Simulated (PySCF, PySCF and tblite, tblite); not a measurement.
# C₈H₁₁N: telling isomers apart by computed NMR, part 4 of 4

PySCF and tblite. Atoms count from 0. The steps go on from the part before.

## (15) Boltzmann average, isomer D: properties at PBE0/pcSseg-1

Job settings and geometry (Å):

```
{"job": {"study": "conf", "smiles": "C[C@H]1CC[C@@H]2[C@H](C#N)[C@@H]21", "search": {"seed": 157, "n_embed": 60, "ff_keep": 14, "window": 2.5, "nmax": 3, "temps": [250, 298.15, 350], "t_ref": 298.15, "order": 0.0005}, "level": {"nmr": {"xc": "PBE0", "basis": "pcSseg-1"}}, "kind": "conf"}, "charge": 0, "multiplicity": 1}
C     -1.970934     1.095261     0.208367
C     -1.012193    -0.093834     0.223252
C     -0.416546    -0.368292    -1.171497
C      0.940499     0.351382    -1.223411
C      1.364024     0.503974     0.219682
C      1.355432    -0.739655     1.085745
C      1.260283    -2.043561     0.542094
N      1.217370    -3.116155     0.140795
C      0.187591     0.226007     1.094095
H     -2.353032     1.293561     1.207685
H     -1.462215     1.987275    -0.150147
H     -2.815825     0.890741    -0.444701
H     -1.547068    -0.975079     0.591729
H     -0.276559    -1.438850    -1.312514
H     -1.082688    -0.015939    -1.957952
H      1.668211    -0.208278    -1.812583
H      0.839353     1.344093    -1.666959
H      2.095939     1.264885     0.452593
H      1.999084    -0.717363     1.960624
H      0.004127     0.770507     2.010067
```

Output:

```text
conformer  sym    E(xTB)   E(DFT)   G(298.15 K)  weight  dipole/D
    1     C1      0.000    0.000    0.000   0.9528    4.271
    2     C1      1.696    2.005    1.780   0.0472    4.187

mean shielding (ppm) by class
class atoms           250 K   298.15 K      350 K
  0 C  0            163.235    163.253    163.275
  1 C  1            149.057    149.036    149.012
  2 C  2            154.381    154.116    153.791
  3 C  3            158.889     158.84    158.779
  4 C  4            157.831    157.797    157.755
  5 C  5            179.721    179.536    179.309
  6 C  6             61.755     61.796     61.845
  7 N  7            -33.675    -33.722     -33.78
  8 C  8            151.212    151.187    151.156
  9 H  9,10,11       30.619     30.616     30.612
 10 H  12            29.345     29.349     29.354
 11 H  13             29.42     29.427     29.435
 12 H  14            30.502     30.494     30.483
 13 H  15            29.668     29.671     29.676
 14 H  16            29.626     29.626     29.626
 15 H  17             30.03     30.027     30.024
 16 H  18            30.438     30.432     30.425
 17 H  19            30.342     30.342     30.343
```

It took 72 s on 1 thread of INTEL XEON PLATINUM 8581C at 2.10GHz, shared host. This counts the runs that the step sums up.

The search (ETKDG and KDG, MMFF94s, GFN2-xTB) embedded 60 structures, kept 2 distinct ones after the force field and 2 after xTB; 2 were carried on (window 2.5 kcal/mol at the search's own energies). Energies: PBE0/pcSseg-1 with D3(BJ).

The conformers at 298 K:

| no. | group | mirror pair | ΔE xTB | ΔE DFT | ΔG | weight (%) | μ (D) | A, B, C (GHz) |
| --- | --- | --- | --- | --- | --- | --- | --- | --- |
| 1 | C1 | no | 0.00 | 0.00 | 0.00 | 95.3 | 4.27 | 2.79, 1.34, 1.31 |
| 2 | C1 | no | 1.70 | 2.00 | 1.78 | 4.7 | 4.19 | 2.49, 1.39, 1.27 |

Energies in kcal/mol. ΔG holds xTB vibrations and rotation, symmetry numbers and mirror pairs.

Weights (%) by temperature:

| no. | 250 K | 298 K | 350 K |
| --- | --- | --- | --- |
| 1 | 97.4 | 95.3 | 92.7 |
| 2 | 2.6 | 4.7 | 7.3 |

Other ways of weighting, at the same temperature:

| scheme | 1 | 2 | mean μ (D) |
| --- | --- | --- | --- |
| DFT free energy | 95 | 5 | 4.27 |
| DFT energy, symmetry counted | 97 | 3 | 4.27 |
| DFT energy alone | 97 | 3 | 4.27 |
| xTB energy, symmetry counted | 95 | 5 | 4.27 |
| xTB free energy | 92 | 8 | 4.26 |
| lowest conformer only | 100 | 0 | 4.27 |
| equal weights | 50 | 50 | 4.23 |
| conformers found from three starts alone | 0 | 100 | 4.19 |

Shifts against references run at the same level (15N NH3 267.7, 1H TMS 31.72, 13C TMS 186.9 ppm of shielding), by class of atoms, at 298 K:

| atoms | environment | no. 1 | no. 2 | average |
| --- | --- | --- | --- | --- |
| C6 | nitrile carbon | 125.2 | 123.3 | 125.1 |
| C1 | sp3 CH in a ring | 37.8 | 38.8 | 37.9 |
| C8 | three-membered-ring carbon | 35.7 | 36.9 | 35.7 |
| C2 | sp3 CH2 in a ring | 32.2 | 44.9 | 32.8 |
| C4 | three-membered-ring carbon | 29.1 | 30.7 | 29.1 |
| C3 | sp3 CH2 in a ring | 28.0 | 30.4 | 28.1 |
| C0 | methyl carbon | 23.7 | 22.9 | 23.7 |
| C5 | three-membered-ring carbon | 7.0 | 15.8 | 7.4 |
| H12 | hydrogen on an sp3 CH in a ring | 2.38 | 2.18 | 2.37 |
| H13 | hydrogen on an sp3 CH2 in a ring | 2.30 | 1.98 | 2.29 |
| H16 | hydrogen on an sp3 CH2 in a ring | 2.09 | 2.10 | 2.09 |
| H15 | hydrogen on an sp3 CH2 in a ring | 2.05 | 1.88 | 2.05 |
| H17 | hydrogen on a three-membered-ring carbon | 1.68 | 1.81 | 1.69 |
| H19 | hydrogen on a three-membered-ring carbon | 1.38 | 1.34 | 1.38 |
| H18 | hydrogen on a three-membered-ring carbon | 1.27 | 1.54 | 1.29 |
| H14 | hydrogen on an sp3 CH2 in a ring | 1.20 | 1.62 | 1.22 |
| H9, H10, H11 | hydrogen on a methyl carbon | 1.09 | 1.23 | 1.10 |
| N7 | nitrile nitrogen | 301.3 | 303.6 | 301.5 |

Effective distances for nuclear Overhauser effects, ⟨r⁻⁶⟩^(−1/6) over all pairs of two classes (Å): H13···H14 1.76; H15···H16 1.77; H12···H13 2.34; H13···H15 2.36; H14···H16 2.37; H16···H17 2.46; H17···H18 2.49; H18···H19 2.49.

## (16) Shieldings, isomer A, conformer 1: BHandHLYP/pcSseg-1 in chloroform

Job settings and geometry (Å):

```
{"job": {"xc": "BHandHLYP", "basis": "pcSseg-1", "solvent": "chloroform", "kind": "nmr", "pop": false}, "charge": 0, "multiplicity": 1}
C     -1.557975    -1.482249    -0.064931
C     -0.934832    -0.233434     0.547783
C     -0.855527     0.947779    -0.435987
C      0.379701     1.766224    -0.031524
C      1.286400     0.786908     0.681995
C      1.594838    -0.517935    -0.023310
C      1.362687    -0.705576    -1.407360
N      1.239991    -0.881920    -2.533434
C      0.493861    -0.432374     1.015732
H     -2.575682    -1.275862    -0.387517
H     -1.584720    -2.290668     0.662924
H     -0.983137    -1.811522    -0.927530
H     -1.524695     0.060544     1.424610
H     -0.739338     0.569896    -1.451091
H     -1.762139     1.550810    -0.409216
H      0.860834     2.224875    -0.896441
H      0.106864     2.561107     0.666108
H      2.044129     1.190169     1.339351
H      2.499999    -1.027905     0.295638
H      0.643592    -0.988190     1.931164
```

Output:

```text
coarse grid: 16576 points
cycle   1  E = -365.8005279756  dE =  1.800e+00  |g| = 4.763e-01  |ddm| = 4.035e+00
cycle   2  E = -365.7797633905  dE =  2.076e-02  |g| = 6.301e-01  |ddm| = 9.387e-01
cycle   3  E = -365.8625894571  dE = -8.283e-02  |g| = 8.274e-02  |ddm| = 5.247e-01
cycle   4  E = -365.8638913084  dE = -1.302e-03  |g| = 4.271e-02  |ddm| = 1.144e-01
cycle   5  E = -365.8643334229  dE = -4.421e-04  |g| = 3.627e-03  |ddm| = 4.349e-02
cycle   6  E = -365.8643363146  dE = -2.892e-06  |g| = 1.891e-03  |ddm| = 6.078e-03
final grid: 159752 points
cycle   7  E = -365.9147982714  dE = -3.382e-05  |g| = 4.251e-03  |ddm| = 2.642e-02
cycle   8  E = -365.9147986607  dE = -3.893e-07  |g| = 4.264e-03  |ddm| = 8.960e-03
cycle   9  E = -365.9148030443  dE = -4.384e-06  |g| = 5.456e-04  |ddm| = 4.599e-03
cycle  10  E = -365.9148030847  dE = -4.043e-08  |g| = 3.941e-04  |ddm| = 6.780e-04
cycle  11  E = -365.9148031163  dE = -3.158e-08  |g| = 5.602e-05  |ddm| = 3.391e-04
cycle  12  E = -365.9148031173  dE = -9.715e-10  |g| = 1.867e-05  |ddm| = 7.328e-05
converged SCF energy = -365.9148031173

GIAO shielding tensors (ppm)
atom      isotropic    diamagn.    paramagn.     s11        s22        s33       span
  0 C      168.617     245.394     -76.777    156.678    162.785    186.390     29.712
  1 C      148.313     244.235     -95.922    124.402    158.097    162.440     38.038
  2 C      154.686     248.808     -94.122    128.790    158.872    176.395     47.606
  3 C      157.112     245.063     -87.951    130.257    166.687    174.391     44.134
  4 C      158.509     254.147     -95.637    123.560    150.919    201.050     77.490
  5 C      184.304     255.286     -70.981    162.301    169.879    220.733     58.432
  6 C       53.377     259.808    -206.431    -70.146    -64.292    294.569    364.714
  7 N      -24.516     342.104    -366.619   -193.324   -173.819    293.597    486.921
  8 C      153.303     249.761     -96.457    114.595    148.434    196.881     82.286
  9 H       30.650      29.398       1.252     25.689     27.977     38.282     12.593
 10 H       30.545      29.384       1.161     25.877     27.620     38.136     12.258
 11 H       30.408      31.168      -0.760     24.611     31.525     35.088     10.477
 12 H       29.488      31.586      -2.098     25.544     26.696     36.222     10.678
 13 H       30.359      33.434      -3.075     27.455     28.578     35.045      7.589
 14 H       30.090      30.980      -0.890     25.068     27.647     37.555     12.487
 15 H       29.802      29.614       0.187     25.821     26.496     37.087     11.266
 16 H       29.747      29.925      -0.177     24.364     27.035     37.843     13.480
 17 H       30.070      31.745      -1.675     23.161     26.257     40.791     17.630
 18 H       30.522      29.399       1.123     22.612     27.209     41.745     19.133
 19 H       30.117      32.241      -2.124     23.655     26.618     40.079     16.424
```

Run time: 33 s. Hardware: 1 thread of INTEL XEON PLATINUM 8581C at 2.10GHz, shared host; peak memory 1.1 GiB.

This run: HOMO -9.26 eV, LUMO 1.58 eV; dipole 5.34 D.

## (17) The ensemble, isomer A: properties at BHandHLYP/pcSseg-1 in chloroform

Job settings and geometry (Å):

```
{"job": {"study": "conf", "smiles": "C[C@@H]1CC[C@@H]2[C@H](C#N)[C@@H]21", "search": {"seed": 157, "n_embed": 60, "ff_keep": 14, "window": 2.5, "nmax": 3, "temps": [250, 298.15, 350], "t_ref": 298.15, "order": 0.0005}, "level": {"nmr": {"xc": "BHandHLYP", "basis": "pcSseg-1", "solvent": "chloroform"}, "change": "BHandHLYP/pcSseg-1; solvent chloroform"}, "kind": "conf"}, "charge": 0, "multiplicity": 1}
C     -1.557975    -1.482249    -0.064931
C     -0.934832    -0.233434     0.547783
C     -0.855527     0.947779    -0.435987
C      0.379701     1.766224    -0.031524
C      1.286400     0.786908     0.681995
C      1.594838    -0.517935    -0.023310
C      1.362687    -0.705576    -1.407360
N      1.239991    -0.881920    -2.533434
C      0.493861    -0.432374     1.015732
H     -2.575682    -1.275862    -0.387517
H     -1.584720    -2.290668     0.662924
H     -0.983137    -1.811522    -0.927530
H     -1.524695     0.060544     1.424610
H     -0.739338     0.569896    -1.451091
H     -1.762139     1.550810    -0.409216
H      0.860834     2.224875    -0.896441
H      0.106864     2.561107     0.666108
H      2.044129     1.190169     1.339351
H      2.499999    -1.027905     0.295638
H      0.643592    -0.988190     1.931164
```

Output:

```text
conformer  sym    E(xTB)   E(DFT)   G(298.15 K)  weight  dipole/D
    1     C1      0.000    0.000    0.000   1.0000    5.339

mean shielding (ppm) by class
class atoms           250 K   298.15 K      350 K
  0 C  0            168.617    168.617    168.617
  1 C  1            148.313    148.313    148.313
  2 C  2            154.686    154.686    154.686
  3 C  3            157.112    157.112    157.112
  4 C  4            158.509    158.509    158.509
  5 C  5            184.304    184.304    184.304
  6 C  6             53.377     53.377     53.377
  7 N  7            -24.516    -24.516    -24.516
  8 C  8            153.304    153.304    153.304
  9 H  9,10,11       30.534     30.534     30.534
 10 H  12            29.488     29.488     29.488
 11 H  13            30.359     30.359     30.359
 12 H  14             30.09      30.09      30.09
 13 H  15            29.802     29.802     29.802
 14 H  16            29.747     29.747     29.747
 15 H  17             30.07      30.07      30.07
 16 H  18            30.522     30.522     30.522
 17 H  19            30.117     30.117     30.117
```

Run time: 33 s. Hardware: 1 thread of INTEL XEON PLATINUM 8581C at 2.10GHz, shared host. This counts the runs that the step sums up.

Against the first level, at 298 K (shieldings, ppm; largest changes first):

| atoms | PBE0/pcSseg-1 | BHandHLYP/pcSseg-1 in chloroform | change |
| --- | --- | --- | --- |
| N7 | -37.4 | -24.5 | +12.9 |
| C6 | 60.4 | 53.4 | -7.0 |
| C5 | 181.9 | 184.3 | +2.4 |
| C4 | 157.2 | 158.5 | +1.3 |
| C1 | 147.1 | 148.3 | +1.3 |
| C8 | 152.1 | 153.3 | +1.2 |
| C3 | 156.4 | 157.1 | +0.8 |
| H13 | 29.89 | 30.36 | +0.47 |
| C0 | 169.1 | 168.6 | -0.4 |
| H15 | 29.53 | 29.80 | +0.28 |

Weights: from PBE0/pcSseg-1 energies 1: 100 %; from BHandHLYP/pcSseg-1 in chloroform energies 1: 100 % (with a dispersion term where the level has one and the same thermal terms, so they don't follow from the SCF energies alone). Times: 47 s and 33 s.

## (18) Which isomer fits the signals?

Job settings and geometry (Å):

```
{"job": {"study": "set", "relation": "diastereomers", "members": [{"smiles": "[CH3:1][C@@H:2]1[CH2:3][CH2:4][C@@H:5]2[C@H:6]([C:7]#[N:8])[C@H:9]12"}, {"smiles": "[CH3:1][C@H:2]1[CH2:3][CH2:4][C@@H:5]2[C@@H:6]([C:7]#[N:8])[C@H:9]12"}, {"smiles": "[CH3:1][C@@H:2]1[CH2:3][CH2:4][C@@H:5]2[C@@H:6]([C:7]#[N:8])[C@H:9]12"}, {"smiles": "[CH3:1][C@H:2]1[CH2:3][CH2:4][C@@H:5]2[C@H:6]([C:7]#[N:8])[C@H:9]12"}], "charge": 0, "search": {"seed": 157, "n_embed": 60, "ff_keep": 14, "window": 2.5, "nmax": 3, "temps": [250, 298.15, 350], "t_ref": 298.15, "order": 0.0005}, "level": {"nmr": {"xc": "PBE0", "basis": "pcSseg-1"}}, "dp4": {"C": [2.5, 10], "H": [0.15, 10]}, "second_levels": [{"nmr": {"xc": "BHandHLYP", "basis": "pcSseg-1", "solvent": "chloroform"}, "wide": true, "change": "BHandHLYP/pcSseg-1; solvent chloroform"}], "kind": "set"}, "charge": 0, "multiplicity": 1}
C     -1.557975    -1.482249    -0.064931
C     -0.934832    -0.233434     0.547783
C     -0.855527     0.947779    -0.435987
C      0.379701     1.766224    -0.031524
C      1.286400     0.786908     0.681995
C      1.594838    -0.517935    -0.023310
C      1.362687    -0.705576    -1.407360
N      1.239991    -0.881920    -2.533434
C      0.493861    -0.432374     1.015732
H     -2.575682    -1.275862    -0.387517
H     -1.584720    -2.290668     0.662924
H     -0.983137    -1.811522    -0.927530
H     -1.524695     0.060544     1.424610
H     -0.739338     0.569896    -1.451091
H     -1.762139     1.550810    -0.409216
H      0.860834     2.224875    -0.896441
H      0.106864     2.561107     0.666108
H      2.044129     1.190169     1.339351
H      2.499999    -1.027905     0.295638
H      0.643592    -0.988190     1.931164
```

Output:

```text
isomer  G rel   conformers  SMILES
A     0.921      1   C[C@@H]1CC[C@@H]2[C@H](C#N)[C@@H]21
B     0.532      2   C[C@H]1CC[C@@H]2[C@@H](C#N)[C@@H]21
C     0.000      1   C[C@@H]1CC[C@@H]2[C@@H](C#N)[C@@H]21
D     1.117      2   C[C@H]1CC[C@@H]2[C@H](C#N)[C@@H]21

signals of isomer A at the second level: probabilities [0.97011, 0.02304, 0.00339, 0.00346]
```

The 4 candidates (diastereomers), with energies and dipoles from their ensembles above, at 298 K; shieldings at PBE0/pcSseg-1:

| isomer | SMILES | conformers | ΔE | ΔG | μ rms (D) |
| --- | --- | --- | --- | --- | --- |
| A | C[C@@H]1CC[C@@H]2[C@H](C#N)[C@@H]21 | 1 | 0.58 | 0.92 | 4.24 |
| B | C[C@H]1CC[C@@H]2[C@@H](C#N)[C@@H]21 | 2 | 0.51 | 0.53 | 4.89 |
| C | C[C@@H]1CC[C@@H]2[C@@H](C#N)[C@@H]21 | 1 | 0.00 | 0.00 | 4.89 |
| D | C[C@H]1CC[C@@H]2[C@H](C#N)[C@@H]21 | 2 | 0.89 | 1.12 | 4.27 |

Energies in kcal/mol.

The signals of isomer A, computed at a second level (BHandHLYP/pcSseg-1 in chloroform), stand in for a spectrum. The test takes 8 C values, 9 H values (hydrogens on carbon alone). Each candidate's shieldings are matched to them by assigned atoms (like hydrogens of one group may swap) by a straight-line fit, or by a shift alone where signals are few or close (slope 1; a small slope inflates the errors), and the errors are weighed by Student-t tails (C: width 2.5 ppm, H: width 0.15 ppm).

| candidate | C slope | C mean error | C largest | H slope | H mean error | H largest | P(C) | P(H) | P(all) |
| --- | --- | --- | --- | --- | --- | --- | --- | --- | --- |
| A | 0.93 | 0.7 | 2.0 | 1.03 | 0.10 | 0.24 | 92.3 | 25.8 | 97.0 |
| B | 0.91 | 1.9 | 3.7 | 1.32 | 0.09 | 0.19 | 0.8 | 67.1 | 2.3 |
| C | 0.93 | 1.8 | 3.6 | 1.51 | 0.12 | 0.32 | 1.5 | 5.5 | 0.3 |
| D | 0.90 | 1.5 | 3.4 | 1.19 | 0.13 | 0.49 | 5.4 | 1.6 | 0.3 |

Errors in ppm, probabilities in per cent.

Residual dipolar couplings of isomer A's ensemble (a model order matrix), fitted to each candidate's leading conformer, give Q = A 0.00, B 0.28, C 0.26, D 0.07.

## (19) Summary of results

The summary covers parts 1 to 4.

| quantity | value |
| --- | --- |
| conformers, isomer A | 1; the first in weight is no. 1 (C1), 100 % at 298 K |
| root-mean-square dipole, isomer A | 4.24 D |
| averaged 13C shifts, isomer A (PBE0/pcSseg-1) | 126.5, 39.9, 34.8, 32.4, 30.6, 29.7, 17.9, 5.0 ppm |
| averaged 1H shifts, isomer A (PBE0/pcSseg-1) | 2.43, 2.19, 2.09, 1.83, 1.75, 1.64, 1.57, 1.39, 1.20 ppm |
| conformers, isomer B | 2; the first in weight is no. 1 (C1), 100 % at 298 K |
| root-mean-square dipole, isomer B | 4.89 D |
| averaged 13C shifts, isomer B (PBE0/pcSseg-1) | 126.0, 38.9, 38.1, 31.3, 30.0, 28.8, 23.0, 5.5 ppm |
| averaged 1H shifts, isomer B (PBE0/pcSseg-1) | 2.20, 2.03, 1.87, 1.76, 1.49, 1.33, 1.21, 1.06, 0.69 ppm |
| conformers, isomer C | 1; the first in weight is no. 1 (C1), 100 % at 298 K |
| root-mean-square dipole, isomer C | 4.89 D |
| averaged 13C shifts, isomer C (PBE0/pcSseg-1) | 126.1, 38.9, 37.7, 32.0, 31.6, 31.3, 19.7, 2.2 ppm |
| averaged 1H shifts, isomer C (PBE0/pcSseg-1) | 2.35, 2.00, 1.94, 1.74, 1.70, 1.70, 1.12, 0.72, 0.63 ppm |
| conformers, isomer D | 2; the first in weight is no. 1 (C1), 95 % at 298 K |
| root-mean-square dipole, isomer D | 4.27 D |
| averaged 13C shifts, isomer D (PBE0/pcSseg-1) | 125.1, 37.9, 35.7, 32.8, 29.1, 28.1, 23.7, 7.4 ppm |
| averaged 1H shifts, isomer D (PBE0/pcSseg-1) | 2.37, 2.29, 2.09, 2.05, 1.69, 1.38, 1.29, 1.22, 1.10 ppm |
| lowest in free energy | isomer C |
| signals of A (BHandHLYP/pcSseg-1 in chloroform) | best fit A, 97 % |

What this shows: The search found one conformer for isomer A in the window, so the averages are its own values. At 298 K conformer 1 holds 100 % of the ensemble for isomer B (100 % at 250 K, 99 % at 350 K). The search found one conformer for isomer C in the window, so the averages are its own values. Conformer 1 leads for isomer D with 95 % at 298 K, and its share goes from 97 % at 250 K to 93 % at 350 K. Going from PBE0/pcSseg-1 to BHandHLYP/pcSseg-1 in chloroform moves N7 of isomer A most, by 12.9 ppm of raw shielding. The test names the right isomer, A, with 97 %. Carbon and hydrogen point to different candidates. The stand-in spectrum is computed, so it shares geometries and errors with the candidates; a measured one would test harder.

Hardware used for the timed runs behind this: one thread of Intel Xeon Platinum 8581C. The machines were shared with other jobs.
